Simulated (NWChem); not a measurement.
# the pair CH3Br···CH3Cl: a chain of runs

We compute the energy (singlet C2H6BrCl, HF/def2-TZVP), then the energy (singlet CH3Br, HF/def2-TZVP), then the energy (singlet CH3Cl, HF/def2-TZVP), then a single-point energy (singlet CH3Br, HF/def2-TZVP), then a single-point energy (singlet CH3Cl, HF/def2-TZVP) of C2H6BrCl and its partners. 

Program for the calculation: NWChem 7.3.0.

### Step 1. The structure to begin with

C2H6BrCl: 10 atoms, total charge 0, spin state singlet. The two molecules were placed rigidly side by side, at 1.1 times their contact distance; the pair isn't optimised.

Bond lengths: C1–Br2 1.933 Å, C6–Cl7 1.773 Å, C1–H3 1.086 Å, C1–H4 1.086 Å, C1–H5 1.086 Å, C6–H8 1.087 Å, C6–H9 1.088 Å, C6–H10 1.088 Å. Some angles: Br2–C1–H3 108.0°, Br2–C1–H4 108.0°, Br2–C1–H5 108.0°, Cl7–C6–H8 108.7°, Cl7–C6–H9 108.7°, Cl7–C6–H10 108.6°, H3–C1–H4 110.9°, H3–C1–H5 110.9°, H4–C1–H5 110.9°, H8–C6–H9 110.3°.

### Step 2. A single-point energy at HF/def2-TZVP (run 1)

c2h6brcl.nw

```
start c2h6brcl
title "C2H6BrCl"
memory total 2200 mb

geometry units angstroms noautosym nocenter noautoz
   C       -0.106300       0.123600       0.088400
   Br       1.001100      -1.164400      -0.833200
   H        0.516500       0.973700       0.351300
   H       -0.506300      -0.354100       0.978000
   H       -0.905000       0.421200      -0.584500
   C       -4.531960       2.494190       2.240010
   Cl      -3.428750       1.811730       1.031460
   H       -4.249270       2.118430       3.220540
   H       -5.546730       2.187640       1.997030
   H       -4.449220       3.578240       2.213500
end

basis spherical bse
   * library def2-TZVP
end

scf
   thresh 1e-08
   maxiter 80
   print low
end

task scf energy
```

On the command line:

```sh
$ nwchem c2h6brcl.nw > c2h6brcl.out
```

Standard output:

```text
[...]
  functions       =   183
[...]
  wavefunction    = RHF
[...]
         Total SCF energy =  -3111.185672869062
      One-electron energy =  -4819.421537079639
      Two-electron energy =   1459.912496594698
 Nuclear repulsion energy =    248.323367615879
        Time for solution =     49.4s
 Task  times  cpu:       50.7s     wall:       50.7s
[...]
```

It took 51 s on 1 thread of AMD EPYC 9R45 (Zen 5), shared host; peak memory 0.11 GiB.

### Step 3. CH3Br: a single-point energy at HF/def2-TZVP (run 2)

test.nw

```
start test
memory 2200 mb
charge 0

geometry units bohr noautosym nocenter noautoz
   C  -0.20087789  0.23357015  0.16705179
   Br  1.89180482 -2.20039710 -1.57451981
   H   0.97604354  1.84002633  0.66386079
   H  -0.95676834 -0.66915202  1.84815215
   H  -1.71020214  0.79595264 -1.10454492
end

basis spherical bse
   * library def2-TZVP
end

scf
   thresh 1e-08
   maxiter 80
   noprint "final vectors analysis"
end

task scf
```

On the command line:

```sh
$ nwchem test.nw > test.out
```

Standard output:

```text
[...]
  functions       =    97
[...]
  wavefunction    = RHF
[...]
         Total SCF energy =  -2612.045320105193
      One-electron energy =  -3814.124230591003
      Two-electron energy =   1112.619167266876
 Nuclear repulsion energy =     89.459743218934
        Time for solution =     14.3s
[...]
```

Wall time 16 s (1 thread of AMD EPYC 9R45 (Zen 5), shared host); peak memory 0.1 GiB.

### Step 4. CH3Cl: the energy at HF/def2-TZVP (run 3)

job.nw

```
start job
memory 2200 mb
geometry units au noautosym nocenter noautoz
  C     -8.56416321     4.71333600     4.23300542
  Cl    -6.47939845     3.42367351     1.94917691
  H     -8.02995653     4.00325251     6.08593857
  H    -10.48180059     4.13404046     3.77383976
  H     -8.40780727     6.76189361     4.18290878
end
basis spherical bse
  * library def2-TZVP
end
scf
  singlet
  rhf
  thresh 1e-08
  maxiter 80
  print low
end
task scf energy
```

On the command line:

```sh
$ nwchem job.nw > job.out
```

Standard output:

```text
[...]
  functions       =    86
[...]
  wavefunction    = RHF
[...]
         Total SCF energy =   -499.139803516698
      One-electron energy =   -790.576416614927
      Two-electron energy =    239.898307834265
 Nuclear repulsion energy =     51.538305263964
        Time for solution =      5.9s
 Task  times  cpu:        6.1s     wall:        6.1s
[...]
```

Wall time 6.6 s (1 thread of AMD EPYC 9R45 (Zen 5), shared host); peak memory 0.1 GiB.

### Step 5. CH3Br among ghost functions: the energy at HF/def2-TZVP (with ghost functions) (run 4)

nw.nw

```
start nw
title "CH3Br"
memory 2200 mb
geometry units au noautosym nocenter noautoz
  C     -0.20087789     0.23357015     0.16705179
  Br     1.89180482    -2.20039710    -1.57451981
  H      0.97604354     1.84002633     0.66386079
  H     -0.95676834    -0.66915202     1.84815215
  H     -1.71020214     0.79595264    -1.10454492
  bqC     -8.564163     4.713336     4.233005
  bqCl    -6.479398     3.423674     1.949177
  bqH     -8.029957     4.003253     6.085939
  bqH    -10.481801     4.134040     3.773840
  bqH     -8.407807     6.761894     4.182909
end
basis "ao basis" spherical bse
  C library def2-TZVP
  Br library def2-TZVP
  H library def2-TZVP
  bqC library C def2-TZVP
  bqCl library Cl def2-TZVP
  bqH library H def2-TZVP
end
scf
  thresh 1e-08
  maxiter 80
  print low
end
task scf energy
```

On the command line:

```sh
$ nwchem nw.nw > nw.out
```

Standard output:

```text
[...]
  functions       =   183
[...]
  wavefunction    = RHF
[...]
         Total SCF energy =  -2612.045331843994
      One-electron energy =  -3814.123304856341
      Two-electron energy =   1112.618229793413
 Nuclear repulsion energy =     89.459743218934
        Time for solution =     43.1s
 Task  times  cpu:       44.1s     wall:       44.1s
[...]
```

It took 45 s on 1 thread of AMD EPYC 9R45 (Zen 5), shared host; peak memory 0.11 GiB.

### Step 6. CH3Cl among ghost functions: the energy at HF/def2-TZVP (with ghost functions) (run 5)

calc.nw

```
start calc
memory total 2200 mb

geometry units angstrom noautosym nocenter noautoz
C     -4.531960     2.494190     2.240010
Cl    -3.428750     1.811730     1.031460
H     -4.249270     2.118430     3.220540
H     -5.546730     2.187640     1.997030
H     -4.449220     3.578240     2.213500
bqC     -0.106300     0.123600     0.088400
bqBr     1.001100    -1.164400    -0.833200
bqH      0.516500     0.973700     0.351300
bqH     -0.506300    -0.354100     0.978000
bqH     -0.905000     0.421200    -0.584500
end

basis spherical bse
C library def2-TZVP
Cl library def2-TZVP
H library def2-TZVP
bqC library C def2-TZVP
bqBr library Br def2-TZVP
bqH library H def2-TZVP
end

scf
thresh 1e-08
maxiter 80
print low
end

task scf energy
```

On the command line:

```sh
$ nwchem calc.nw > calc.out
```

Standard output:

```text
[...]
  functions       =   183
[...]
  wavefunction    = RHF
[...]
         Total SCF energy =   -499.139873351232
      One-electron energy =   -790.571251922113
      Two-electron energy =    239.893069574533
 Nuclear repulsion energy =     51.538308996348
        Time for solution =     38.0s
 Task  times  cpu:       38.4s     wall:       38.4s
[...]
```

It took 39 s on 1 thread of AMD EPYC 9R45 (Zen 5), shared host; peak memory 0.11 GiB.

### Step 7. What came out

| quantity | value |
| --- | --- |
| run 1, HF/def2-TZVP: total energy | -3111.18567 Eh |
| CH3Br: total energy | -2612.04532 Eh |
| CH3Br: dipole moment | 2.15 D |
| CH3Cl: total energy | -499.13980 Eh |
| CH3Br among ghost functions: total energy | -2612.04533 Eh |
| CH3Cl among ghost functions: total energy | -499.13987 Eh |
| interaction energy of the rigid parts CH3Br and CH3Cl (parts in their own basis; closest atoms 3.30 Å apart) | -0.015 eV |
| interaction energy of the rigid parts CH3Br and CH3Cl (parts in the whole basis, counterpoise; closest atoms 3.30 Å apart) | -0.013 eV |

What this shows: The interaction energy of the rigid parts CH3Br and CH3Cl (parts in their own basis; closest atoms 3.30 Å apart) is −0.01 eV (−1.4 kJ/mol). Without counterpoise this holds the superposition error of the basis. The interaction energy of the rigid parts CH3Br and CH3Cl (parts in the whole basis, counterpoise; closest atoms 3.30 Å apart) is −0.01 eV (−1.2 kJ/mol). The basis-set superposition error is 0.2 kJ/mol. Mulliken charges (CH3Br) run from -0.27 on C1 to +0.14 on H3; they depend strongly on the basis.
